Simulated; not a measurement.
Debugging an atomisation energy of C₂H₇OSb, SMILES C[O][SbH][CH3] (unnamed code's Python interface).

Script `run_tae.py`:
```python
"""Energy to split C2H7OSb into its atoms."""

from collections import Counter

import dft as az


def energy(molecule, charge=0, unpaired=0):
    calc = (
        molecule.calculation()
        .basis(gaussian="def2-SVP")
        .correlation("MP2")
        .stress()
    )
    if charge:
        calc = calc.charge(charge)
    if unpaired:
        calc = calc.spin("collinear", total=unpaired)
    return calc.run().report["free_energy_ev"]

molecule = (
    az.Crystal.molecule()
    .atom("C", [-1.3747, 1.2106, 0.0829])
    .atom("O", [-0.6504, 0.5734, 1.0165])
    .atom("Sb", [-0.4428, -1.3301, 0.3334])
    .atom("C", [1.5573, -0.8296, -0.5803])
    .atom("H", [-0.9041, 1.2756, -0.9298])
    .atom("H", [-1.5713, 2.3163, 0.4112])
    .atom("H", [-2.3954, 0.7813, -0.0252])
    .atom("H", [0.4302, -1.8039, 1.8293])
    .atom("H", [1.3066, -0.2313, -1.4552])
    .atom("H", [2.0226, -1.7738, -0.814])
    .atom("H", [2.0874, -0.2455, 0.1516])
)

# Hund ground states
unpaired = {"C": 2, "O": 2, "Sb": 3, "H": 1}
counts = Counter(site.symbol for site in molecule.cartesian_sites)
atom_energy = {s: energy(az.Crystal.molecule().atom(s, (0, 0, 0)), 0, unpaired[s]) for s in counts}
whole = energy(molecule, 0, 0)
for s, e in atom_energy.items():
    print(f"{s:2s} x{counts[s]}  {e:14.5f} eV")
print(f"C2H7OSb: {whole:.5f} eV")
split = sum(counts[s] * e for s, e in atom_energy.items()) - whole
print(f"atomisation energy (no zero-point term): {23.060548 * split:.1f} kcal/mol, {split / sum(counts.values()):.3f} eV an atom")
```

```console
$ python run_tae.py
Traceback (most recent call last):
  File "run_tae.py", line 39, in <module>
    atom_energy = {s: energy(az.Crystal.molecule().atom(s, (0, 0, 0)), 0, unpaired[s]) for s in counts}
                      ~~~~~~^^^^^^^^^^^^^^^^^^^^^^^^^^^^^^^^^^^^^^^^^^^^^^^^^^^^^^^^^^
  File "run_tae.py", line 19, in energy
    return calc.run().report["free_energy_ev"]
           ~~~~~~~~^^
  ...
dft.RefusalError: invalid value for `basis.gaussian`: such a run doesn't read output.stress; remove what it names
$ echo $?
1
```
(Library frames cut from the traceback.)

Find the fault and give the corrected script.

The fault: a molecule has no stress. Mended:

```diff
--- before
+++ after
@@ -12,3 +12,2 @@
         .correlation("MP2")
-        .stress()
     )
```

After the fix:

Running `python run_tae.py` prints:
```text
C  x2     -1025.74186 eV
O  x1     -2035.99407 eV
Sb x1     -6512.73694 eV
H  x7       -13.58606 eV
C2H7OSb: -10731.16112 eV
atomisation energy (no zero-point term): 826.6 kcal/mol, 3.259 eV an atom
```

Reading the output:
- Total energies depend on the basis set; only differences at equal settings carry meaning.
- The geometry is a force-field or estimated start, not a minimum of this method, and the basis set is short of its limit. All parts are taken at fixed geometry, without zero-point energy.
- def2 sets replace the cores of elements past krypton by effective core potentials.
- In double-zeta sets correlated atomisation energies come out some 10 to 15 % low.
- The spin-orbit lowering of heavy atoms is left out.
- Wall time of the script: 2.5 s on 1 thread of Arm Neoverse V2 (shared host), peak memory 0.25 GiB.
